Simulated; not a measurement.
# Ta2O5: further runs on a relaxed guess, part 3 of 3

This session takes a relaxed cell of Ta2O5 and sets out to compute bands, density of states and charges, tighten the relaxation, test it by its phonons and get its elastic tensor.

DFT PBE, scalar-relativistic, plane waves, PAW. Earlier steps stand in the parts before.

## 7. Elastic constants, atoms relaxed

The input, input.yaml:

```yaml
crystal:
  lattice:
    - [6.6193780893, 0.0, 0.0]
    - [-3.3096890447, 5.7325495826, 0.0]
    - [0.0, 0.0, 3.9009847891]
  atoms:
    - { symbol: Ta, position: [0.3333333333, 0.6666666667, 0.5] }
    - { symbol: Ta, position: [0.6666666667, 0.3333333333, 0.5] }
    - { symbol: O, position: [0.3333333333, 0.6666666667, 0.0] }
    - { symbol: O, position: [0.0, 0.5, 0.5] }
    - { symbol: O, position: [0.5, 0.5, 0.5] }
    - { symbol: O, position: [0.5, 0.0, 0.5] }
    - { symbol: O, position: [0.6666666667, 0.3333333333, 0.0] }
basis:
  ecutwfc: 420
kpoints:
  mp_grid: { grid: [6, 6, 8] }
hamiltonian:
  xc: pbe
scf:
  occupations: { method: fixed }
output:
  forces: true
  stress: true
  eigenvalues: true
elastic:
  mode: relaxed_ion
  stencil: two_point
```

On the command line:

```
$ dft run input.yaml --threads 1 --pin off --max-ram 2560MiB --backend cpu --events-out ev --progress --plain --runs-dir out
```

The program printed:

```text
Warning: RAYON_NUM_THREADS=1 ignored (pool sized by the plan → 1); use --threads N
Engine: dft, aarch64-unknown-linux-gnu
Pseudopotentials: kind: paw
Pseudopotential: Ta, paw, valence charge 13, recommended cutoff 420 eV (normal), Ta.paw
Pseudopotential: O, paw, valence charge 6, recommended cutoff 420 eV (normal), O.paw
Functional definition: PBE
  parameter kappa = 0.804
  parameter beta = 0.06672455060314922
  exchange = pbe_x(kappa = kappa, mu = beta*pi^2/3)
  correlation = pbe_c(beta = beta)
Crystal: 7 atoms, lattice volume = 148.026 Å³
Basis set: ecut = 420 eV, 2881 PW (Γ), exchange–correlation on 90×90×54 points (8 copies of the dense FFT grid, shifted against one another)
Bands: 35, of which v1, the nominal top of the filled ones, is band 28 counted from 1 (27 counted from 0)
Symmetry: 24 space group operations
Space group: P6/mmm (ITA 191), of the structure as read, at distance tolerance 5.3e-5 Å
k-points: 35 of 288
Non-local potential: Ta, projectors of the file, l = 0: 3, l = 1: 2, l = 2: 2, l = 3: 1
Non-local potential: O, projectors of the file, l = 0: 2, l = 1: 2, l = 2: 1
PAW form: soft (Blöchl's): semilocal exchange-correlation on the pseudo side does not see the compensation charge
PAW one-centre angular grid: Ta, 590 points (default); XC on 64 Gauss nodes
PAW one-centre angular grid: O, 110 points (default); XC on 64 Gauss nodes
Initial density: superposition of atomic densities (neutral atoms: chi_scale 0, normalization atom), corrected by the library's trained network
Initial wavefunctions: pseudopotential atomic-orbital guess
Functional: x = pbe(κ = 0.804, μ = 0.2195149727645171), c = pbe(β = 0.06672455060314922)
SCF iter   1: F=—  HF=-22708.731829 eV  |F-HF|=—  |Δ(HF+E_count)|=         —  Δρ=3.43e-3  dr2=1.22e-2  ethr=1.77e-3  ⟨swp⟩=4.5  Hψ=4506  notcnv=0  defer=166
preconditioner: auto → Resta (q_TF=auto, 2.320 Å⁻¹)  ε∞=4.0  [insulator: Δε(μ)=2.476 eV  Ē_g=11.231 eV  n_scr=32 (ndim 8)  ℏωp=19.3 eV  f_vac=0.364  ε∞_Penn≈4.0  vacuum switching on, ρ_ref=9.1e-3 e/Å³]
SCF iter   2: F=—  HF=-22708.731972 eV  |F-HF|=—  |Δ(HF+E_count)|=   1.44e-4  Δρ=1.73e-3  dr2=2.08e-3  ethr=2.19e-5  ⟨swp⟩=2.0  Hψ=2127  notcnv=0  defer=169
SCF iter   3: F=—  HF=-22708.732467 eV  |F-HF|=—  |Δ(HF+E_count)|=   4.94e-4  Δρ=8.02e-4  dr2=4.71e-4  ethr=3.71e-6  ⟨swp⟩=2.0  Hψ=1752  notcnv=0  defer=170
SCF iter   4: F=—  HF=-22708.733079 eV  |F-HF|=—  |Δ(HF+E_count)|=   6.12e-4  Δρ=3.02e-4  dr2=7.63e-5  ethr=8.41e-7  ⟨swp⟩=2.1  Hψ=1526  notcnv=0  defer=121
SCF iter   5: F=—  HF=-22708.733825 eV  |F-HF|=—  |Δ(HF+E_count)|=   7.46e-4  Δρ=6.89e-5  dr2=5.98e-6  ethr=1.36e-7  ⟨swp⟩=2.1  Hψ=1740  notcnv=0  defer=92
SCF iter   6: F=—  HF=-22708.733837 eV  |F-HF|=—  |Δ(HF+E_count)|=   1.28e-5  Δρ=1.15e-5  dr2=2.08e-7  ethr=1.07e-8  ⟨swp⟩=2.0  Hψ=1616  notcnv=0  defer=83
SCF iter   7: F=—  HF=-22708.733836 eV  |F-HF|=—  |Δ(HF+E_count)|=   1.48e-6  Δρ=2.04e-6  dr2=6.33e-9  ethr=3.72e-10  ⟨swp⟩=2.0  Hψ=1693  notcnv=0  defer=81
SCF iter   8: F=—  HF=-22708.733836 eV  |F-HF|=—  |Δ(HF+E_count)|=   4.91e-9  Δρ=2.80e-7  dr2=1.83e-10  ethr=1.13e-11  ⟨swp⟩=2.1  Hψ=1791  notcnv=0  defer=81
SCF iter   9: F=—  HF=-22708.733836 eV  |F-HF|=—  |Δ(HF+E_count)|=  2.55e-11  Δρ=7.02e-8  dr2=1.05e-11  ethr=3.26e-13 (applied; sched 1.00e-12)  ⟨swp⟩=2.3  Hψ=1776  notcnv=0  defer=81
SCF iter  10: F=—  HF=-22708.733836 eV  |F-HF|=—  |Δ(HF+E_count)|=  3.64e-12  Δρ=1.19e-8  dr2=2.80e-13  ethr=1.87e-14 (applied; sched 1.00e-12)  ⟨swp⟩=2.4  Hψ=1853  notcnv=0  defer=81
SCF iter  11: F=-22708.733836 eV  HF=-22708.733836 eV  |F-HF|=1.09e-11  |Δ(HF+E_count)|=  3.64e-12  Δρ=4.64e-9  dr2=3.88e-14  ethr=1.00e-12  ⟨swp⟩=11.1  Hψ=5182  notcnv=0
SCF 1 converged in 11 iterations: F = -22708.733836 eV  dr2 = 3.88e-14
Crystal: 7 atoms, lattice volume = 147.730 Å³
Symmetry: 8 space group operations
k-points: 65 of 288
Initial density: handed on by an earlier stage of this run
Initial wavefunctions: pseudopotential atomic-orbital guess (no wavefunctions were taken with the density)
iter 1 solved again at ethr=1.27e-5 eV; its pass at ethr=3.10e-3 eV (dr2=7.10e-3 eV) is discarded
SCF iter   1: F=—  HF=-22708.735264 eV  |F-HF|=—  |Δ(HF+E_count)|=         —  Δρ=2.65e-3  dr2=7.05e-3  ethr=1.27e-5  ⟨swp⟩=2.1  Hψ=12458  notcnv=0  defer=324
preconditioner: auto → Resta (q_TF=auto, 2.321 Å⁻¹)  ε∞=4.0  [insulator: Δε(μ)=2.462 eV  Ē_g=11.239 eV  n_scr=32 (ndim 8)  ℏωp=19.3 eV  f_vac=0.363  ε∞_Penn≈4.0  vacuum switching on, ρ_ref=9.2e-3 e/Å³]
SCF iter   2: F=—  HF=-22708.733119 eV  |F-HF|=—  |Δ(HF+E_count)|=   2.15e-3  Δρ=1.11e-3  dr2=1.39e-3  ethr=1.26e-5  ⟨swp⟩=2.1  Hψ=3397  notcnv=0  defer=324
SCF iter   3: F=—  HF=-22708.732701 eV  |F-HF|=—  |Δ(HF+E_count)|=   4.18e-4  Δρ=5.14e-4  dr2=3.28e-4  ethr=2.47e-6  ⟨swp⟩=2.0  Hψ=3320  notcnv=0  defer=323
SCF iter   4: F=—  HF=-22708.732589 eV  |F-HF|=—  |Δ(HF+E_count)|=   1.12e-4  Δρ=9.41e-5  dr2=1.20e-5  ethr=5.86e-7  ⟨swp⟩=2.9  Hψ=3786  notcnv=0  defer=280
SCF iter   5: F=—  HF=-22708.733286 eV  |F-HF|=—  |Δ(HF+E_count)|=   6.98e-4  Δρ=8.42e-5  dr2=9.11e-6  ethr=2.15e-8  ⟨swp⟩=2.1  Hψ=3752  notcnv=0  defer=154
SCF iter   6: F=—  HF=-22708.733284 eV  |F-HF|=—  |Δ(HF+E_count)|=   1.72e-6  Δρ=1.55e-5  dr2=3.63e-7  ethr=1.63e-8  ⟨swp⟩=2.0  Hψ=3389  notcnv=0  defer=154
SCF iter   7: F=—  HF=-22708.733284 eV  |F-HF|=—  |Δ(HF+E_count)|=   2.72e-7  Δρ=6.59e-6  dr2=5.61e-8  ethr=6.48e-10  ⟨swp⟩=2.9  Hψ=4114  notcnv=0  defer=154
SCF iter   8: F=—  HF=-22708.733284 eV  |F-HF|=—  |Δ(HF+E_count)|=   7.69e-9  Δρ=3.80e-6  dr2=1.67e-8  ethr=1.00e-10  ⟨swp⟩=2.1  Hψ=3321  notcnv=0  defer=154
SCF iter   9: F=—  HF=-22708.733284 eV  |F-HF|=—  |Δ(HF+E_count)|=   2.24e-9  Δρ=1.38e-6  dr2=1.46e-9  ethr=2.98e-11  ⟨swp⟩=2.0  Hψ=3268  notcnv=0  defer=154
SCF iter  10: F=—  HF=-22708.733284 eV  |F-HF|=—  |Δ(HF+E_count)|=  5.97e-10  Δρ=1.60e-7  dr2=3.95e-11  ethr=2.61e-12  ⟨swp⟩=2.1  Hψ=2923  notcnv=0  defer=154
SCF iter  11: F=—  HF=-22708.733284 eV  |F-HF|=—  |Δ(HF+E_count)|=  3.27e-11  Δρ=2.96e-8  dr2=1.58e-12  ethr=7.05e-14 (applied; sched 1.00e-12)  ⟨swp⟩=2.1  Hψ=3214  notcnv=0  defer=154
SCF iter  12: F=—  HF=-22708.733284 eV  |F-HF|=—  |Δ(HF+E_count)|=  7.28e-12  Δρ=9.04e-9  dr2=1.07e-13  ethr=2.82e-15 (applied; sched 1.00e-12)  ⟨swp⟩=2.3  Hψ=3364  notcnv=0  defer=154
SCF iter  13: F=-22708.733284 eV  HF=-22708.733284 eV  |F-HF|=1.09e-11  |Δ(HF+E_count)|=  1.09e-11  Δρ=4.60e-9  dr2=2.75e-14  ethr=1.00e-12  ⟨swp⟩=4.0  Hψ=7363  notcnv=0
SCF 2 converged in 13 iterations: F = -22708.733284 eV  dr2 = 2.75e-14
relax step   1: F+E_penalty+E_count = -22708.73328411 eV  Δ(F+E_penalty+E_count) = +0.000e0 eV  max|allowed force component| = 7.046e-2 eV/Å  Δτ_max = 0.0000 Å  (13 SCF iters, accepted)
Initial wavefunctions: those handed on with the density
iter 1 solved again at ethr=7.10e-8 eV; its pass at ethr=3.10e-3 eV (dr2=3.98e-5 eV) is discarded
SCF iter   1: F=—  HF=-22708.732710 eV  |F-HF|=—  |Δ(HF+E_count)|=         —  Δρ=2.34e-4  dr2=4.32e-5  ethr=7.10e-8  ⟨swp⟩=2.0  Hψ=7983  notcnv=0  defer=175
preconditioner: auto → Resta (q_TF=auto, 2.321 Å⁻¹)  ε∞=4.0  [insulator: Δε(μ)=2.493 eV  Ē_g=11.242 eV  n_scr=32 (ndim 8)  ℏωp=19.3 eV  f_vac=0.363  ε∞_Penn≈4.0  vacuum switching on, ρ_ref=9.2e-3 e/Å³]
SCF iter   2: F=—  HF=-22708.733400 eV  |F-HF|=—  |Δ(HF+E_count)|=   6.89e-4  Δρ=9.89e-5  dr2=1.00e-5  ethr=7.10e-8  ⟨swp⟩=2.0  Hψ=3489  notcnv=0  defer=155
SCF iter   3: F=—  HF=-22708.733399 eV  |F-HF|=—  |Δ(HF+E_count)|=   9.17e-7  Δρ=5.83e-5  dr2=2.83e-6  ethr=1.79e-8  ⟨swp⟩=2.0  Hψ=3138  notcnv=0  defer=155
SCF iter   4: F=—  HF=-22708.733399 eV  |F-HF|=—  |Δ(HF+E_count)|=   6.91e-7  Δρ=8.52e-6  dr2=7.88e-8  ethr=5.05e-9  ⟨swp⟩=2.1  Hψ=3170  notcnv=0  defer=154
SCF iter   5: F=—  HF=-22708.733399 eV  |F-HF|=—  |Δ(HF+E_count)|=   5.05e-8  Δρ=5.22e-6  dr2=3.17e-8  ethr=1.41e-10  ⟨swp⟩=2.0  Hψ=3428  notcnv=0  defer=154
SCF iter   6: F=—  HF=-22708.733399 eV  |F-HF|=—  |Δ(HF+E_count)|=   2.05e-9  Δρ=1.63e-6  dr2=2.83e-9  ethr=5.67e-11  ⟨swp⟩=2.0  Hψ=3233  notcnv=0  defer=154
SCF iter   7: F=—  HF=-22708.733399 eV  |F-HF|=—  |Δ(HF+E_count)|=  5.89e-10  Δρ=2.91e-7  dr2=8.60e-11  ethr=5.06e-12  ⟨swp⟩=2.0  Hψ=3216  notcnv=0  defer=154
SCF iter   8: F=—  HF=-22708.733399 eV  |F-HF|=—  |Δ(HF+E_count)|=  1.16e-10  Δρ=4.62e-8  dr2=2.30e-12  ethr=1.54e-13 (applied; sched 1.00e-12)  ⟨swp⟩=2.0  Hψ=3075  notcnv=0  defer=154
SCF iter   9: F=—  HF=-22708.733399 eV  |F-HF|=—  |Δ(HF+E_count)|=  1.09e-11  Δρ=1.63e-8  dr2=3.13e-13  ethr=4.11e-15 (applied; sched 1.00e-12)  ⟨swp⟩=2.0  Hψ=3765  notcnv=0  defer=154
SCF iter  10: F=-22708.733399 eV  HF=-22708.733399 eV  |F-HF|=7.28e-12  |Δ(HF+E_count)|=    0.00e0  Δρ=6.87e-9  dr2=5.63e-14  ethr=1.00e-12  ⟨swp⟩=4.8  Hψ=7801  notcnv=0
SCF 3 converged in 10 iterations: F = -22708.733399 eV  dr2 = 5.63e-14
relax step   2: F+E_penalty+E_count = -22708.73339943 eV  Δ(F+E_penalty+E_count) = -1.153e-4 eV  max|allowed force component| = 3.242e-3 eV/Å  Δτ_max = 0.0017 Å  (10 SCF iters, accepted)
SCF iter   1: F=—  HF=-22708.732705 eV  |F-HF|=—  |Δ(HF+E_count)|=         —  Δρ=2.97e-5  dr2=8.87e-7  ethr=4.91e-8  ⟨swp⟩=4.1  Hψ=5780  notcnv=0  defer=172
preconditioner: auto → Resta (q_TF=auto, 2.321 Å⁻¹)  ε∞=4.0  [insulator: Δε(μ)=2.491 eV  Ē_g=11.242 eV  n_scr=32 (ndim 8)  ℏωp=19.3 eV  f_vac=0.363  ε∞_Penn≈4.0  vacuum switching on, ρ_ref=9.2e-3 e/Å³]
SCF iter   2: F=—  HF=-22708.733402 eV  |F-HF|=—  |Δ(HF+E_count)|=   6.97e-4  Δρ=1.75e-5  dr2=3.29e-7  ethr=1.58e-9  ⟨swp⟩=2.8  Hψ=4725  notcnv=0  defer=153
SCF iter   3: F=—  HF=-22708.733402 eV  |F-HF|=—  |Δ(HF+E_count)|=   3.99e-8  Δρ=9.38e-6  dr2=9.23e-8  ethr=5.88e-10  ⟨swp⟩=2.0  Hψ=3229  notcnv=0  defer=153
SCF iter   4: F=—  HF=-22708.733402 eV  |F-HF|=—  |Δ(HF+E_count)|=   9.47e-9  Δρ=2.09e-6  dr2=4.47e-9  ethr=1.65e-10  ⟨swp⟩=2.0  Hψ=3009  notcnv=0  defer=153
SCF iter   5: F=—  HF=-22708.733402 eV  |F-HF|=—  |Δ(HF+E_count)|=  4.62e-10  Δρ=1.10e-6  dr2=1.10e-9  ethr=7.99e-12  ⟨swp⟩=2.0  Hψ=3326  notcnv=0  defer=153
SCF iter   6: F=—  HF=-22708.733402 eV  |F-HF|=—  |Δ(HF+E_count)|=  6.18e-11  Δρ=5.09e-7  dr2=1.67e-10  ethr=1.96e-12  ⟨swp⟩=2.0  Hψ=3092  notcnv=0  defer=153
SCF iter   7: F=—  HF=-22708.733402 eV  |F-HF|=—  |Δ(HF+E_count)|=  1.42e-10  Δρ=7.57e-8  dr2=5.52e-12  ethr=2.98e-13 (applied; sched 1.00e-12)  ⟨swp⟩=2.0  Hψ=2966  notcnv=0  defer=153
SCF iter   8: F=—  HF=-22708.733402 eV  |F-HF|=—  |Δ(HF+E_count)|=  7.28e-12  Δρ=4.29e-8  dr2=2.45e-12  ethr=9.85e-15 (applied; sched 1.00e-12)  ⟨swp⟩=2.0  Hψ=3408  notcnv=0  defer=153
SCF iter   9: F=-22708.733402 eV  HF=-22708.733402 eV  |F-HF|=1.09e-11  |Δ(HF+E_count)|=  1.09e-11  Δρ=8.66e-9  dr2=8.03e-14  ethr=1.00e-12  ⟨swp⟩=3.6  Hψ=9123  notcnv=0
SCF 4 converged in 9 iterations: F = -22708.733402 eV  dr2 = 8.03e-14
relax step   3: F+E_penalty+E_count = -22708.73340194 eV  Δ(F+E_penalty+E_count) = -2.513e-6 eV  max|allowed force component| = 1.615e-3 eV/Å  Δτ_max = 0.0006 Å  (9 SCF iters, accepted)
[... 11 lines left out ...]
relax step   4: F+E_penalty+E_count = -22708.73340247 eV  Δ(F+E_penalty+E_count) = -5.265e-7 eV  max|allowed force component| = 1.919e-5 eV/Å  Δτ_max = 0.0004 Å  (10 SCF iters, accepted)
[... 30 lines left out ...]
relax step   1: F+E_penalty+E_count = -22708.73340710 eV  Δ(F+E_penalty+E_count) = +0.000e0 eV  max|allowed force component| = 6.915e-2 eV/Å  Δτ_max = 0.0000 Å  (14 SCF iters, accepted)
[... 13 lines left out ...]
relax step   2: F+E_penalty+E_count = -22708.73352279 eV  Δ(F+E_penalty+E_count) = -1.157e-4 eV  max|allowed force component| = 1.274e-3 eV/Å  Δτ_max = 0.0026 Å  (10 SCF iters, accepted)
[... 11 lines left out ...]
relax step   3: F+E_penalty+E_count = -22708.73352283 eV  Δ(F+E_penalty+E_count) = -3.699e-8 eV  max|allowed force component| = 3.115e-6 eV/Å  Δτ_max = 0.0000 Å  (9 SCF iters, accepted)
[... 54 lines left out ...]
relax step   1: F+E_penalty+E_count = -22708.73379262 eV  Δ(F+E_penalty+E_count) = +0.000e0 eV  max|allowed force component| = 2.876e-5 eV/Å  Δτ_max = 0.0000 Å  (12 SCF iters, accepted)
iter 1 solved again at ethr=2.33e-10 eV; its pass at ethr=3.10e-3 eV (dr2=1.31e-7 eV) is discarded
SCF iter   1: F=—  HF=-22708.733095 eV  |F-HF|=—  |Δ(HF+E_count)|=         —  Δρ=1.44e-5  dr2=1.16e-7  ethr=2.33e-10  ⟨swp⟩=2.4  Hψ=11603  notcnv=0  defer=209
SCF iter   2: F=—  HF=-22708.733793 eV  |F-HF|=—  |Δ(HF+E_count)|=   6.98e-4  Δρ=1.10e-5  dr2=1.32e-7  ethr=2.08e-10  ⟨swp⟩=3.0  Hψ=6947  notcnv=0  defer=209
SCF iter   3: F=—  HF=-22708.733793 eV  |F-HF|=—  |Δ(HF+E_count)|=   2.17e-8  Δρ=5.27e-6  dr2=1.78e-8  ethr=2.08e-10  ⟨swp⟩=2.0  Hψ=4075  notcnv=0  defer=209
SCF iter   4: F=—  HF=-22708.733793 eV  |F-HF|=—  |Δ(HF+E_count)|=  3.42e-10  Δρ=3.69e-6  dr2=7.66e-9  ethr=3.18e-11  ⟨swp⟩=1.0  Hψ=2906  notcnv=0  defer=209
SCF iter   5: F=—  HF=-22708.733793 eV  |F-HF|=—  |Δ(HF+E_count)|=  5.31e-10  Δρ=2.81e-6  dr2=4.45e-9  ethr=1.37e-11  ⟨swp⟩=1.0  Hψ=2906  notcnv=0  defer=209
SCF iter   6: F=—  HF=-22708.733793 eV  |F-HF|=—  |Δ(HF+E_count)|=  4.37e-10  Δρ=1.86e-6  dr2=1.91e-9  ethr=7.94e-12  ⟨swp⟩=1.0  Hψ=2906  notcnv=0  defer=209
SCF iter   7: F=—  HF=-22708.733793 eV  |F-HF|=—  |Δ(HF+E_count)|=  2.84e-10  Δρ=8.66e-7  dr2=4.23e-10  ethr=3.41e-12  ⟨swp⟩=1.1  Hψ=2915  notcnv=0  defer=209
SCF iter   8: F=—  HF=-22708.733793 eV  |F-HF|=—  |Δ(HF+E_count)|=  5.09e-11  Δρ=5.58e-7  dr2=1.74e-10  ethr=7.56e-13 (applied; sched 1.00e-12)  ⟨swp⟩=1.1  Hψ=2912  notcnv=0  defer=209
SCF iter   9: F=—  HF=-22708.733793 eV  |F-HF|=—  |Δ(HF+E_count)|=  2.18e-11  Δρ=3.02e-7  dr2=5.00e-11  ethr=3.10e-13 (applied; sched 1.00e-12)  ⟨swp⟩=1.0  Hψ=2907  notcnv=0  defer=209
SCF iter  10: F=-22708.733793 eV  HF=-22708.733793 eV  |F-HF|=1.46e-11  |Δ(HF+E_count)|=  1.82e-11  Δρ=5.44e-9  dr2=3.23e-14  ethr=1.00e-12  ⟨swp⟩=4.2  Hψ=14332  notcnv=0
SCF 14 converged in 10 iterations: F = -22708.733793 eV  dr2 = 3.23e-14
iter 1 solved again at ethr=1.27e-6 eV; its pass at ethr=3.10e-3 eV (dr2=7.12e-4 eV) is discarded
SCF iter   1: F=—  HF=-22708.733307 eV  |F-HF|=—  |Δ(HF+E_count)|=         —  Δρ=1.07e-3  dr2=7.02e-4  ethr=1.27e-6  ⟨swp⟩=2.2  Hψ=17883  notcnv=0  defer=443
preconditioner: auto → Resta (q_TF=auto, 2.320 Å⁻¹)  ε∞=4.0  [insulator: Δε(μ)=2.492 eV  Ē_g=11.228 eV  n_scr=32 (ndim 8)  ℏωp=19.3 eV  f_vac=0.363  ε∞_Penn≈4.0  vacuum switching on, ρ_ref=9.1e-3 e/Å³]
SCF iter   2: F=—  HF=-22708.733147 eV  |F-HF|=—  |Δ(HF+E_count)|=   1.60e-4  Δρ=5.41e-4  dr2=1.96e-4  ethr=1.25e-6  ⟨swp⟩=1.0  Hψ=2906  notcnv=0  defer=393
SCF iter   3: F=—  HF=-22708.733095 eV  |F-HF|=—  |Δ(HF+E_count)|=   5.20e-5  Δρ=5.13e-5  dr2=2.32e-6  ethr=3.50e-7  ⟨swp⟩=2.5  Hψ=5345  notcnv=0  defer=257
SCF iter   4: F=—  HF=-22708.733793 eV  |F-HF|=—  |Δ(HF+E_count)|=   6.98e-4  Δρ=5.05e-5  dr2=3.21e-6  ethr=4.14e-9  ⟨swp⟩=2.6  Hψ=5519  notcnv=0  defer=211
SCF iter   5: F=—  HF=-22708.733793 eV  |F-HF|=—  |Δ(HF+E_count)|=   5.65e-7  Δρ=8.33e-6  dr2=5.18e-8  ethr=4.14e-9  ⟨swp⟩=2.0  Hψ=4425  notcnv=0  defer=211
SCF iter   6: F=—  HF=-22708.733793 eV  |F-HF|=—  |Δ(HF+E_count)|=   2.86e-8  Δρ=7.11e-6  dr2=6.03e-8  ethr=9.25e-11  ⟨swp⟩=2.0  Hψ=4685  notcnv=0  defer=211
SCF iter   7: F=—  HF=-22708.733793 eV  |F-HF|=—  |Δ(HF+E_count)|=   1.24e-8  Δρ=1.42e-6  dr2=2.27e-9  ethr=9.25e-11  ⟨swp⟩=2.0  Hψ=4686  notcnv=0  defer=211
SCF iter   8: F=—  HF=-22708.733793 eV  |F-HF|=—  |Δ(HF+E_count)|=  3.57e-10  Δρ=2.03e-7  dr2=4.40e-11  ethr=4.05e-12  ⟨swp⟩=2.0  Hψ=4241  notcnv=0  defer=211
SCF iter   9: F=—  HF=-22708.733793 eV  |F-HF|=—  |Δ(HF+E_count)|=    0.00e0  Δρ=2.92e-8  dr2=1.14e-12  ethr=7.86e-14 (applied; sched 1.00e-12)  ⟨swp⟩=2.0  Hψ=4647  notcnv=0  defer=211
SCF iter  10: F=—  HF=-22708.733793 eV  |F-HF|=—  |Δ(HF+E_count)|=  1.09e-11  Δρ=2.09e-8  dr2=5.82e-13  ethr=1.00e-12  ⟨swp⟩=5.0  Hψ=11899  notcnv=0
SCF iter  11: F=-22708.733793 eV  HF=-22708.733793 eV  |F-HF|=7.28e-12  |Δ(HF+E_count)|=  3.64e-12  Δρ=7.52e-9  dr2=7.21e-14  ethr=1.00e-12  ⟨swp⟩=3.2  Hψ=11644  notcnv=0
SCF 15 converged in 11 iterations: F = -22708.733793 eV  dr2 = 7.21e-14
relax step   1: F+E_penalty+E_count = -22708.73379262 eV  Δ(F+E_penalty+E_count) = +0.000e0 eV  max|allowed force component| = 2.875e-5 eV/Å  Δτ_max = 0.0000 Å  (11 SCF iters, accepted)
iter 1 solved again at ethr=2.33e-10 eV; its pass at ethr=3.10e-3 eV (dr2=1.31e-7 eV) is discarded
SCF iter   1: F=—  HF=-22708.733095 eV  |F-HF|=—  |Δ(HF+E_count)|=         —  Δρ=1.44e-5  dr2=1.16e-7  ethr=2.33e-10  ⟨swp⟩=2.4  Hψ=11604  notcnv=0  defer=209
SCF iter   2: F=—  HF=-22708.733793 eV  |F-HF|=—  |Δ(HF+E_count)|=   6.98e-4  Δρ=1.10e-5  dr2=1.32e-7  ethr=2.08e-10  ⟨swp⟩=3.0  Hψ=6947  notcnv=0  defer=209
Step cancelled. What follows is not a result of the run: it is the report of the last solve that finished, which converged after 11 SCF iterations.
Free energy (F): -22708.733793 eV
Harris-Foulkes:  -22708.733793 eV  (|F-HF|=7.28e-12)
Internal energy: -22708.733793 eV  (E = F + TS)
E sigma→0 (E₀):  -22708.733793 eV
Fermi energy:    2.520449 eV
--- Per-component energies (eV) ---
  E_band       = -792.544638
  E_kinetic    = 1596.630538
  E_local      = -6633.602735  (includes V_loc(G=0)·N_el)
  E_nonlocal   = 269.839924
  E_hartree    = 2626.059091
  E_xc         = -800.665334
  E_vxc        = -871.468928  (∫ρ·V_xc dr)
  E_paw        = -17584.966634  (= ΣΔE_a)
  E_vpaw       = -406.074057  (= ΣTr[D̂ρ^β])
  E_aug_tail   = 0.012438  (compensation charges beyond the density's cutoff)
  E_ewald      = -2182.041079
  E_smearing   = -0.000000  (= −TS)
  E_closure    = 0.000000  (closes the sum)
  Σ components = -22708.733793   (vs F -22708.733793, Δ=0.00e0)
--- Forces (eV/Å), atoms counted from 1 ---
  atom   1  Ta    -0.00000000     0.00001574    -0.00000546
  atom   2  Ta     0.00000000    -0.00001574     0.00000546
  atom   3  O      0.00000000    -0.00002875    -0.00000129
  atom   4  O      0.00000000     0.00000000    -0.00000000
  atom   5  O      0.00000000     0.00000000     0.00000000
  atom   6  O      0.00000000     0.00000000     0.00000000
  atom   7  O     -0.00000000     0.00002875     0.00000129
  max |Σ_I F_I| component: 0.00e0 eV/Å
End of that report.
Error: SIGTERM received: cancelled by the caller after 2 completed SCF iterations
```

Wall time 6.1 min (1 thread of Arm Neoverse V1, shared host).

It was stopped at the time limit.

## 8. Outcome

This closing draws on all 3 parts.

```
     quantity                          value
          gap  2.49 eV, indirect on the path
Bader charges   Ta +2.92, O -1.17 to -1.16 e
```

The gap is 2.49 eV, with the valence top at A and the conduction bottom at Γ on the path. Of the projected weight, the top eV of the valence band is O 2p (98 %), and the lowest eV of the conduction band Ta 5d (91 %). Bader charges of up to 2.9 e point to polar bonding. Spin-orbit coupling is left out, which matters for the bands of Ta.
